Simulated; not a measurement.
# Cd3SeS2: a trial structure relaxed

The task: take a trial cell of Cd3SeS2 to zero force and stress.

Computed with an electronic-structure code (DFT PBE, scalar-relativistic, plane waves, PAW, unless a step's input says otherwise).

## (1) The structure to begin with

Symmetry: P3m1, No. 156, trigonal system. The conventional cell has a = 4.120 Å, b = 4.120 Å, c = 20.064 Å, α = 90.00°, β = 90.00°, γ = 120.00°. Cd (site symmetry 3m) has 1 S at 2.51 Å and 3 Se at 2.52 Å as nearest neighbours. Cd (site symmetry 3m) is surrounded by 4 S at 2.51 to 2.52 Å. Cd (site symmetry 3m) has 1 Se at 2.51 Å and 3 S at 2.52 Å as nearest neighbours. Around Se (site symmetry 3m) lie 4 Cd at 2.51 to 2.52 Å. Only part of the 12 independent sites is listed.

Coordinates:

```xyz
12
Lattice="4.1199 0.0000 0.0000 -2.0600 3.5679 0.0000 0.0000 0.0000 20.0644" Properties=species:S:1:pos:R:3 pbc="T T T"
Cd    0.0000    2.3786    0.0000
Cd    0.0000    2.3786    6.6881
Cd    0.0000    2.3786   13.3763
Cd    2.0600    1.1893    3.3441
Cd    2.0600    1.1893   10.0322
Cd    2.0600    1.1893   16.7204
Se    2.0600    1.1893   12.5403
Se    2.0600    1.1893   19.2284
S     0.0000    2.3786    2.5081
S     0.0000    2.3786    9.1962
S     0.0000    2.3786   15.8843
S     2.0600    1.1893    5.8521
```

The start is an ordering of an alloy on its end members' structure types: elements ordered on the sites of the CdS type, S/Se on S (P3m1, No. 156).

## (2) A first look at the guess

File input.yaml:

```yaml
crystal:
  lattice:
    - [4.11990496, 0.0, 0.0]
    - [-2.05995248, 3.56794236, 0.0]
    - [0.0, 0.0, 20.06443337]
  atoms:
    - { symbol: Cd, position: [0.33333333, 0.66666667, 0.0] }
    - { symbol: Cd, position: [0.33333333, 0.66666667, 0.33333333] }
    - { symbol: Cd, position: [0.33333333, 0.66666667, 0.66666667] }
    - { symbol: Cd, position: [0.66666667, 0.33333333, 0.16666667] }
    - { symbol: Cd, position: [0.66666667, 0.33333333, 0.5] }
    - { symbol: Cd, position: [0.66666667, 0.33333333, 0.83333333] }
    - { symbol: Se, position: [0.66666667, 0.33333333, 0.625] }
    - { symbol: Se, position: [0.66666667, 0.33333333, 0.95833333] }
    - { symbol: S, position: [0.33333333, 0.66666667, 0.125] }
    - { symbol: S, position: [0.33333333, 0.66666667, 0.45833333] }
    - { symbol: S, position: [0.33333333, 0.66666667, 0.79166667] }
    - { symbol: S, position: [0.66666667, 0.33333333, 0.29166667] }
basis:
  ecutwfc: 420
kpoints:
  mp_grid: { grid: [6, 6, 1] }
hamiltonian:
  xc: pbe
scf:
  occupations: { method: gaussian, width: 0.1 }
  lower_state_search: "off"
output:
  forces: true
  stress: true
  eigenvalues: true
```

Command:

```
$ dft run input.yaml --threads 1 --pin off --max-ram 2560MiB --backend cpu --events-out ev --progress --plain --runs-dir out
```

The log of the run, cut to the lines that bear on the results:

```text
[...]
SCF converged after 7 iterations
Free energy (F): -64080.075624 eV
[...]
E sigma→0 (E₀):  -64080.075624 eV
Fermi energy:    8.491786 eV
[...]
--- Forces (eV/Å), atoms counted from 1 ---
  atom   1  Cd     0.00000000    -0.00000000     0.60927413
  atom   2  Cd     0.00000000    -0.00000000    -0.07355615
  atom   3  Cd     0.00000000    -0.00000000     0.60614653
  atom   4  Cd    -0.00000000     0.00000000    -0.04836375
  atom   5  Cd    -0.00000000     0.00000000    -0.79178912
  atom   6  Cd    -0.00000000     0.00000000    -0.77028840
  atom   7  Se     0.00000000     0.00000000     0.11424225
  atom   8  Se     0.00000000     0.00000000     0.11565815
[...]
--- Stress (GPa, compression-positive) ---
        6.488974       0.000000       0.000000
        0.000000       6.488974       0.000000
        0.000000       0.000000       7.302277
  P = ⅓ Tr σ = 6.7601 GPa (67.601 kbar)
--- Band table (eV; the first three rows and the last of 7) ---
[...]
```

Wall time 6.7 s (1 thread of AMD EPYC 9R45 (Zen 5), shared host); peak memory 0.61 GiB.

The probe gives pressure 6.8 GPa, largest force 0.79 eV/Å, gap on this mesh 1.11 eV. A guess like this is first relaxed loosely on the coarse mesh.

(Continued in part 2 of 4.)
